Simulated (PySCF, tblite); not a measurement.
# C5H13BGe: geometry, infrared bands and NMR shifts

Wanted: the infrared bands and NMR shifts of C5H13BGe (`CC[C@H]1B[CH2][GeH2][CH2]1`), by calculation.

The runs use tblite 0.8.0 and PySCF 2.14.0, with density-fitted response routines of our own; the level of theory stands in each step. All values are computed, except where a source is named. Atoms count from 0, in the outputs and in this text.

## 1. The starting structure

20 atoms, charge 0, multiplicity 1; geometry from: force field or distance geometry start.

Bonds of the start (Å): C0–C1 1.53, C1–C2 1.46, C2–B3 1.58, B3–C4 1.59, C4–Ge5 1.95, Ge5–C6 1.97, C6–C2 1.53, C0–H7 1.12, C0–H8 1.10, C0–H9 1.11, C1–H10 1.09, C1–H11 1.13, C2–H12 1.12, B3–H13 1.18, C4–H14 1.12, C4–H15 1.09, Ge5–H16 1.54, Ge5–H17 1.53, C6–H18 1.11, C6–H19 1.09.

## 2. Geometry optimisation with GFN2-xTB

The job: settings as JSON, then the geometry in Å.

```
{"job": {"kind": "relax", "xc": "GFN2-xTB", "basis": "xTB"}, "charge": 0, "multiplicity": 1}
C      2.515400     0.344800     0.450900
C      1.592600    -0.748200    -0.100500
C      0.248000    -0.187100    -0.235300
B     -0.850700    -1.178100    -0.802400
C     -2.189000    -0.367200    -1.108600
Ge    -2.060500     0.986600     0.295900
C     -0.343500     0.382000     1.056000
H      1.978100     1.324800     0.429000
H      2.848000     0.159500     1.479200
H      3.373700     0.487300    -0.236800
H      2.058500    -1.096700    -1.017200
H      1.608600    -1.597100     0.652000
H      0.292600     0.690800    -0.925500
H     -0.716600    -2.320600    -1.074200
H     -2.011700     0.093300    -2.111300
H     -3.095900    -0.965800    -1.043500
H     -1.799800     2.394400    -0.261800
H     -3.204700     0.884500     1.312800
H     -0.484300    -0.478000     1.751000
H      0.236000     1.201400     1.487300
```

The run is started by

```console
OMP_NUM_THREADS=1 python probes_run.py task.json out
```

One launch serves the whole session: the jobs run in the order shown.

Standard output:

```text
step      E/eV     max force
  0    -556.06976    2.929
  1    -556.27477    0.668
  2    -556.35117    0.492
  3    -556.40719    0.547
  4    -556.44902    0.438
  5    -556.48027    0.313
  6    -556.49873    0.299
  7    -556.51864    0.353
  8    -556.53753    0.338
  9    -556.55113    0.227
 10    -556.55873    0.169
 11    -556.56406    0.180
 12    -556.56979    0.201
 13    -556.57528    0.159
 14    -556.57897    0.148
 15    -556.58141    0.153
 16    -556.58396    0.119
 17    -556.58693    0.133
 18    -556.58979    0.138
 19    -556.59233    0.137
 20    -556.59510    0.119
 21    -556.59878    0.172
 22    -556.60319    0.193
 23    -556.60728    0.144
 24    -556.61077    0.147
 25    -556.61429    0.134
 26    -556.61788    0.147
 27    -556.62138    0.140
 28    -556.62465    0.133
 29    -556.62791    0.134
 30    -556.63144    0.113
 31    -556.63510    0.124
 32    -556.63865    0.147
 33    -556.64229    0.131
 34    -556.64608    0.145
 35    -556.64966    0.158
 36    -556.65161    0.203
 37    -556.65603    0.181
 38    -556.66012    0.171
 39    -556.66993    0.253
 40    -556.67670    0.251
 41    -556.68578    0.240
 42    -556.69131    0.186
 43    -556.68721    0.453
 44    -556.70023    0.167
 45    -556.70490    0.145
 46    -556.72034    0.201
 47    -556.72348    0.184
 48    -556.73312    0.191
 49    -556.73813    0.164
 50    -556.74149    0.207
 51    -556.74487    0.128
 52    -556.74703    0.111
 53    -556.75062    0.125
 54    -556.75217    0.107
 55    -556.75454    0.086
 56    -556.75544    0.063
 57    -556.75636    0.080
 58    -556.75754    0.097
 59    -556.75912    0.091
 60    -556.76087    0.113
 61    -556.76241    0.084
 62    -556.76375    0.102
 63    -556.76478    0.085
 64    -556.76551    0.048
 65    -556.76593    0.053
 66    -556.76628    0.046
 67    -556.76665    0.050
 68    -556.76702    0.036
 69    -556.76727    0.029
 70    -556.76740    0.022
 71    -556.76746    0.021
 72    -556.76752    0.020
 73    -556.76759    0.025
 74    -556.76769    0.029
 75    -556.76779    0.023
 76    -556.76787    0.024
 77    -556.76793    0.024
 78    -556.76800    0.024
 79    -556.76812    0.034
 80    -556.76828    0.036
 81    -556.76847    0.033
 82    -556.76865    0.031
 83    -556.76883    0.033
 84    -556.76904    0.039
 85    -556.76931    0.042
 86    -556.76957    0.035
 87    -556.76975    0.025
 88    -556.76987    0.025
 89    -556.76998    0.026
 90    -556.77015    0.036
 91    -556.77041    0.053
 92    -556.77077    0.059
 93    -556.77118    0.068
 94    -556.77166    0.068
 95    -556.77209    0.060
 96    -556.77261    0.079
 97    -556.77304    0.064
 98    -556.77353    0.041
 99    -556.77384    0.040
100    -556.77432    0.053
101    -556.77468    0.054
102    -556.77499    0.040
103    -556.77506    0.062
104    -556.77526    0.035
105    -556.77538    0.024
106    -556.77570    0.025
107    -556.77589    0.033
108    -556.77611    0.034
109    -556.77631    0.035
110    -556.77664    0.040
111    -556.77715    0.055
112    -556.77786    0.076
113    -556.77863    0.078
114    -556.77936    0.058
115    -556.78004    0.048
116    -556.78010    0.164
117    -556.78086    0.124
118    -556.78151    0.050
119    -556.78201    0.036
120    -556.78264    0.062
121    -556.78319    0.072
122    -556.78401    0.071
123    -556.78465    0.052
124    -556.78512    0.034
125    -556.78548    0.048
126    -556.78577    0.035
127    -556.78601    0.034
128    -556.78615    0.026
129    -556.78631    0.022
130    -556.78642    0.018
131    -556.78650    0.015
132    -556.78655    0.015
133    -556.78660    0.013
134    -556.78662    0.009
```

Step by step: (not every step is listed)

| step | energy from step 0 (eV) | largest force (eV/Å) |
| --- | --- | --- |
| 0 | 0.0000 | 2.9290 |
| 1 | -0.2050 | 0.6684 |
| 2 | -0.2814 | 0.4921 |
| 3 | -0.3374 | 0.5467 |
| 4 | -0.3793 | 0.4380 |
| 5 | -0.4105 | 0.3126 |
| 6 | -0.4290 | 0.2990 |
| 7 | -0.4489 | 0.3529 |
| 8 | -0.4678 | 0.3379 |
| 20 | -0.5253 | 0.1185 |
| 32 | -0.5689 | 0.1465 |
| 44 | -0.6305 | 0.1668 |
| 56 | -0.6857 | 0.0626 |
| 68 | -0.6973 | 0.0357 |
| 80 | -0.6985 | 0.0364 |
| 92 | -0.7010 | 0.0594 |
| 104 | -0.7055 | 0.0348 |
| 116 | -0.7103 | 0.1640 |
| 128 | -0.7164 | 0.0259 |
| 129 | -0.7165 | 0.0217 |
| 130 | -0.7167 | 0.0176 |
| 131 | -0.7167 | 0.0146 |
| 132 | -0.7168 | 0.0154 |
| 133 | -0.7168 | 0.0129 |
| 134 | -0.7169 | 0.0086 |

Distances of close pairs at the start and the end, largest changes first:

| bond | before (Å) | after (Å) | change (Å) |
| --- | --- | --- | --- |
| C1–C2 | 1.463 | 1.535 | +0.072 |
| C1–H11 | 1.135 | 1.093 | -0.041 |
| C0–H7 | 1.118 | 1.089 | -0.029 |
| C4–H14 | 1.118 | 1.089 | -0.029 |
| Ge5–H16 | 1.537 | 1.509 | -0.027 |
| C4–Ge5 | 1.955 | 1.981 | +0.026 |
| B3–C4 | 1.594 | 1.571 | -0.024 |
| Ge5–H17 | 1.534 | 1.512 | -0.023 |

The end geometry stands in the next job.

## 3. Infrared spectrum with GFN2-xTB

The job: settings as JSON, then the geometry in Å.

```
{"job": {"kind": "ir", "xc": "GFN2-xTB", "basis": "xTB"}, "charge": 0, "multiplicity": 1}
C      2.678495     0.146860     0.567331
C      1.605629    -0.743255    -0.051964
C      0.293920    -0.004996    -0.352938
B     -0.745356    -0.776107    -1.263756
C     -2.258812    -0.520861    -0.929545
Ge    -2.228867     0.953243     0.393930
C     -0.362995     0.560896     0.919799
H      2.874968     1.008665    -0.068378
H      2.371438     0.504225     1.547310
H      3.607104    -0.408174     0.686487
H      1.990779    -1.166841    -0.982446
H      1.396483    -1.575689     0.624992
H      0.556611     0.857762    -0.988949
H     -0.394344    -1.436319    -2.166191
H     -2.897130    -0.373816    -1.799541
H     -2.651460    -1.409079    -0.427421
H     -2.401023     2.320561    -0.221151
H     -3.258585     0.868375     1.497240
H     -0.368160    -0.208469     1.695476
H      0.186157     1.413698     1.316677
```

Standard output:

```text
mode    cm-1     km/mol
  1      64.5      0.99
  2      90.4      1.27
  3     100.2      1.98
  4     201.6      1.37
  5     233.7      0.88
  6     284.6      5.28
  7     353.8      0.30
  8     369.3      3.10
  9     408.6     28.43
 10     462.3     12.22
 11     499.6      9.23
 12     559.6      4.40
 13     591.5     67.56
 14     635.9     61.40
 15     670.7     75.32
 16     724.2    191.73
 17     791.0     36.52
 18     794.8     80.55
 19     819.0      5.08
 20     845.2    219.13
 21     894.8      3.61
 22     932.6      9.43
 23     955.7     18.00
 24    1008.4     12.75
 25    1036.9     13.86
 26    1050.6     31.35
 27    1105.3     43.39
 28    1117.2     66.24
 29    1137.6     70.97
 30    1143.6     16.32
 31    1206.0      0.41
 32    1229.7     31.76
 33    1258.5      1.66
 34    1288.4      0.21
 35    1345.1     12.83
 36    1414.9      0.94
 37    1416.2     15.58
 38    1468.1      1.15
 39    1494.6      0.19
 40    1506.6      1.71
 41    1512.2      2.21
 42    1895.1    363.08
 43    1971.1    554.59
 44    2623.7    170.51
 45    2833.8     40.62
 46    2934.1     16.28
 47    2945.5     40.12
 48    2959.6     61.83
 49    2975.3     39.43
 50    2980.1     18.97
 51    2985.5     49.87
 52    3020.6     54.85
 53    3025.7     58.11
 54    3039.5     37.41
```

The strongest bands and the atoms that carry them (share of the mass-weighted mode):

| cm⁻¹ | km/mol | atoms |
| --- | --- | --- |
| 671 | 75.3 | C6 49 %, H17 12 % |
| 724 | 191.7 | B3 26 %, H13 19 %, C4 17 % |
| 795 | 80.5 | B3 31 %, C6 22 % |
| 845 | 219.1 | H16 47 %, H17 47 % |
| 1138 | 71.0 | B3 21 %, H19 16 %, H14 12 %, H13 11 % |
| 1895 | 363.1 | H17 66 %, H16 33 % |
| 1971 | 554.6 | H16 65 %, H17 33 % |
| 2624 | 170.5 | H13 92 % |

## 4. Shielding tensors: PBE0/pcSseg-1

The job, as its differences from that of step 3:

```diff
@@ -1,2 +1,2 @@
-{"job": {"kind": "ir", "xc": "GFN2-xTB", "basis": "xTB"}, "charge": 0, "multiplicity": 1}
+{"job": {"kind": "nmr", "xc": "PBE0", "basis": "pcSseg-1"}, "charge": 0, "multiplicity": 1}
 C      2.678495     0.146860     0.567331
```

Method: GIAO PBE0/pcSseg-1 NMR shielding, non-relativistic, gas phase.

Standard output:

```text
coarse grid: 70632 points
cycle   1  E = -2299.3048286037  dE = -1.173e-01  |g| = 9.645e-01  |ddm| = 3.929e+00
cycle   2  E = -2299.2463282947  dE =  5.850e-02  |g| = 1.045e+00  |ddm| = 1.237e+00
cycle   3  E = -2299.4064703190  dE = -1.601e-01  |g| = 1.084e-01  |ddm| = 8.263e-01
cycle   4  E = -2299.4090633958  dE = -2.593e-03  |g| = 3.966e-02  |ddm| = 1.351e-01
cycle   5  E = -2299.4094167158  dE = -3.533e-04  |g| = 6.645e-03  |ddm| = 3.986e-02
cycle   6  E = -2299.4094268722  dE = -1.016e-05  |g| = 1.621e-03  |ddm| = 8.264e-03
cycle   7  E = -2299.4094274939  dE = -6.216e-07  |g| = 5.229e-04  |ddm| = 1.950e-03
final grid: 150128 points
cycle   8  E = -2299.4094476894  dE = -5.490e-08  |g| = 6.724e-04  |ddm| = 2.616e-03
cycle   9  E = -2299.4094476063  dE =  8.314e-08  |g| = 8.845e-04  |ddm| = 1.455e-03
cycle  10  E = -2299.4094478050  dE = -1.988e-07  |g| = 4.420e-05  |ddm| = 8.278e-04
cycle  11  E = -2299.4094478055  dE = -4.839e-10  |g| = 1.083e-05  |ddm| = 5.202e-05
converged SCF energy = -2299.4094478055

GIAO shielding tensors (ppm)
atom      isotropic    diamagn.    paramagn.     s11        s22        s33       span
  0 C      168.915     246.251     -77.335    152.921    168.289    185.536     32.615
  1 C      155.420     245.302     -89.882    144.601    150.467    171.192     26.591
  2 C      133.483     252.018    -118.535    109.862    138.371    152.217     42.355
  3 B        6.710     190.020    -183.310    -62.676    -21.656    104.461    167.137
  4 C      172.376     256.541     -84.165    149.061    174.437    193.630     44.569
  5 Ge    1439.829    2756.373   -1316.544   1276.320   1456.732   1586.436    310.116
  6 C      169.535     250.685     -81.150    150.326    171.246    187.034     36.708
  7 H       30.899      29.796       1.103     27.184     28.769     36.743      9.559
  8 H       30.195      30.216      -0.021     25.122     30.720     34.743      9.621
  9 H       30.376      27.556       2.820     25.707     27.433     37.988     12.281
 10 H       29.334      30.916      -1.582     23.515     28.429     36.057     12.542
 11 H       30.546      31.521      -0.976     26.181     30.003     35.453      9.272
 12 H       30.922      33.632      -2.710     25.574     30.869     36.324     10.750
 13 H       23.573      30.654      -7.081     18.529     25.461     26.730      8.201
 14 H       30.406      29.657       0.749     24.752     27.767     38.699     13.947
 15 H       31.262      30.583       0.679     25.280     28.548     39.959     14.680
 16 H       27.618      29.926      -2.308     21.271     22.218     39.365     18.094
 17 H       27.112      29.390      -2.277     20.600     21.529     39.208     18.608
 18 H       31.273      32.709      -1.436     25.216     31.034     37.569     12.353
 19 H       29.948      32.320      -2.372     23.428     30.029     36.387     12.958
```

Run time: 2.5 min. Hardware: 1 thread of Intel Xeon at 2.50GHz, shared host; peak memory 0.87 GiB.

Shifts follow as δ = σ(reference) − σ, with reference shieldings (ppm) from runs at the same level and on the same kind of geometry: 1H TMS 31.72, 13C TMS 186.9, 11B BF3·OEt2 100.1, 73Ge GeMe4 1331. The references are single molecules in the gas phase. Atoms listed in one row are averaged.

| atoms | environment | σ (ppm) | δ (ppm) |
| --- | --- | --- | --- |
| C2 | sp3 CH bonded to B | 133.5 | 53.4 |
| C1 | sp3 CH2 | 155.4 | 31.5 |
| C0 | methyl carbon | 168.9 | 18.0 |
| C6 | sp3 CH2 bonded to Ge | 169.5 | 17.4 |
| C4 | sp3 CH2 bonded to B and Ge | 172.4 | 14.5 |
| H13 | hydrogen on a boron bonded to 2 C, in a 5-membered ring | 23.57 | 8.14 |
| H17 | hydrogen on a germanium bonded to 2 C, in a 5-membered ring | 27.11 | 4.60 |
| H16 | hydrogen on a germanium bonded to 2 C, in a 5-membered ring | 27.62 | 4.10 |
| H10 | hydrogen on an sp3 CH2 | 29.33 | 2.38 |
| H19 | hydrogen on an sp3 CH2 bonded to Ge | 29.95 | 1.77 |
| H14 | hydrogen on an sp3 CH2 bonded to B and Ge | 30.41 | 1.31 |
| H7, H8, H9 | hydrogen on a methyl carbon | 30.49 | 1.23 |
| H11 | hydrogen on an sp3 CH2 | 30.55 | 1.17 |
| H12 | hydrogen on an sp3 CH bonded to B | 30.92 | 0.79 |
| H15 | hydrogen on an sp3 CH2 bonded to B and Ge | 31.26 | 0.45 |
| H18 | hydrogen on an sp3 CH2 bonded to Ge | 31.27 | 0.44 |
| B3 | boron bonded to 2 C, H, in a 5-membered ring | 6.7 | 93.4 |
| Ge5 | germanium bonded to 2 C, 2 H, in a 5-membered ring | 1440 | -109 |

Charges from the same density, by scheme (e):

| atoms | Mulliken | IAO | Hirshfeld | ESP fit |
| --- | --- | --- | --- | --- |
| C0 | -0.26 | -0.42 | -0.12 | -0.24 |
| C1 | -0.21 | -0.23 | -0.06 | -0.01 |
| C2 | -0.54 | -0.24 | -0.09 | 0.19 |
| B3 | 0.49 | 0.19 | 0.17 | 0.29 |
| C4 | -0.72 | -0.65 | -0.23 | -0.45 |
| Ge5 | 0.37 | 0.61 | 0.33 | 0.33 |
| C6 | -0.41 | -0.50 | -0.15 | -0.40 |

Mayer bond orders: C0–C1 1.06, C1–C2 1.02, C2–B3 0.94, B3–C4 0.94, C4–Ge5 0.99, Ge5–C6 0.96, C6–C2 0.99.

Ring of atoms C2, B3, C4, Ge5, C6: NICS(0) -0.1, NICS(1) -3.0, NICS(1)zz -0.7 ppm (means of both faces).

## 5. Outcome

| quantity | value |
| --- | --- |
| strongest single infrared mode (GFN2-xTB) | 1971 cm⁻¹, 555 km/mol |
| zero-point energy (GFN2-xTB) | 101.8 kcal/mol |
| 13C shifts against TMS (PBE0/pcSseg-1) | 53.4, 31.5, 18.0, 17.4, 14.5 ppm |
| 1H shifts against TMS (PBE0/pcSseg-1, means over atoms taken as alike) | 8.14, 4.60, 4.10, 2.38, 1.77, 1.31, 1.23, 1.17, 0.79, 0.45, 0.44 ppm |
| 11B shifts against BF3·OEt2 (PBE0/pcSseg-1) | 93.4 ppm |
| 73Ge shifts against GeMe4 (PBE0/pcSseg-1) | -109 ppm |

**Reading.** Relaxing lowered the energy by 0.717 eV in 134 steps; the close pair that moved most is C1–C2, from 1.463 to 1.535 Å. All 54 modes are real, so the xTB geometry is a minimum. The strongest single mode, at 1971 cm⁻¹, moves mainly H16 and H17. GFN2-xTB is a fitted tight-binding method: band positions and strengths are rough. Its intensities can rank the bands wrongly. At PBE0/pcSseg-1: The largest span, 310 ppm, is at Ge5, where the paramagnetic term is -1317 ppm. Spin-orbit coupling is left out, which matters for shieldings and couplings at and beside the heavy atoms.
